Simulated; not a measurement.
A first try at a scan of the bond length of CaI (charge -1), using the program's Python interface.

`scan_cai.py`:
```python
"""Potential curve of CaI(-) along one bond."""

import warnings

import dft as az
import numpy as np

BASIS = "def2-SVP"
METHOD = "ccsd_t"
CHARGE = -1
KGRID = (2, 2, 2)


def main() -> None:
    warnings.simplefilter("ignore", az.DeckWarning)

    geometry_ang = [
        ("Ca", (0.0, 0.0, 0.0)),
        ("I", (0.0, 0.0, 3.0)),
    ]
    system = az.Crystal.molecule()
    for symbol, xyz in geometry_ang:
        system = system.atom(symbol, xyz)

    symbols = [site.symbol for site in system.cartesian_sites]
    start = np.array([site.position_ang for site in system.cartesian_sites])
    axis = (start[1] - start[0]) / np.linalg.norm(start[1] - start[0])
    moving = [1]
    lengths, energies = [2.55, 2.76, 3.0, 3.3, 3.75, 4.5, 5.4, 6.6], []
    for length in lengths:
        xyz = start.copy()
        xyz[moving] += (length - np.linalg.norm(start[1] - start[0])) * axis
        point = az.Crystal.molecule()
        for symbol, place in zip(symbols, xyz):
            point = point.atom(symbol, place.tolist())
        calculation = (
            point.calculation()
            .basis(gaussian=BASIS)  # atom-centred Gaussian functions
            .correlation(METHOD)
            .charge(CHARGE)  # electrons removed from the neutral system
            .kpoints(*KGRID)
        )
        r = calculation.run(threads=1).report
        energies.append(r["free_energy_ev"])
        print(f"r = {length:6.3f} A  E = {energies[-1]:.5f} eV  <S^2> = {abs(r['mean_field']['state']['spin_squared']):.3f}")

    print("energy above the lowest point (eV):", [round(e - min(energies), 3) for e in energies])


if __name__ == "__main__":
    main()
```

```console
$ python scan_cai.py
Traceback (most recent call last):
  File "scan_cai.py", line 51, in <module>
    main()
    ~~~~^^
  File "scan_cai.py", line 43, in main
    r = calculation.run(threads=1).report
        ~~~~~~~~~~~~~~~^^^^^^^^^^^
  ...
dft.RefusalError: invalid value for `basis.gaussian`: such a run doesn't read kpoints; remove what it names
```
(Library frames cut from the traceback.)

Why does it end like this?

The fault: a molecule in a Gaussian basis takes no k-points. The change:

```diff
--- before
+++ after
@@ -10,3 +10,2 @@
 CHARGE = -1
-KGRID = (2, 2, 2)
 
@@ -40,3 +39,2 @@
             .charge(CHARGE)  # electrons removed from the neutral system
-            .kpoints(*KGRID)
         )
```

The mended script runs so:

Output of `python scan_cai.py`:
```text
r =  2.550 A  E = -26494.80971 eV  <S^2> = 0.000
r =  2.760 A  E = -26495.41354 eV  <S^2> = 0.000
r =  3.000 A  E = -26495.63561 eV  <S^2> = 0.000
r =  3.300 A  E = -26495.59882 eV  <S^2> = 0.000
r =  3.750 A  E = -26495.32978 eV  <S^2> = 0.000
r =  4.500 A  E = -26494.87494 eV  <S^2> = 0.000
r =  5.400 A  E = -26494.56223 eV  <S^2> = 0.000
r =  6.600 A  E = -26494.40987 eV  <S^2> = 0.000
energy above the lowest point (eV): [0.826, 0.222, 0.0, 0.037, 0.306, 0.761, 1.073, 1.226]
```

What to keep in mind:
- Total energies depend on the basis set; only differences at equal settings carry meaning.
- def2 sets replace the cores of elements past krypton by effective core potentials.
- The orbitals are restricted, so S² is zero by construction.
- S² is that of the Hartree-Fock reference.
- The spin state was assumed, and another may lie lower.
- Anions want diffuse functions, which this basis lacks.
- Timing: 17 s on 1 thread of Arm Neoverse N1 (shared host), peak memory 0.18 GiB.
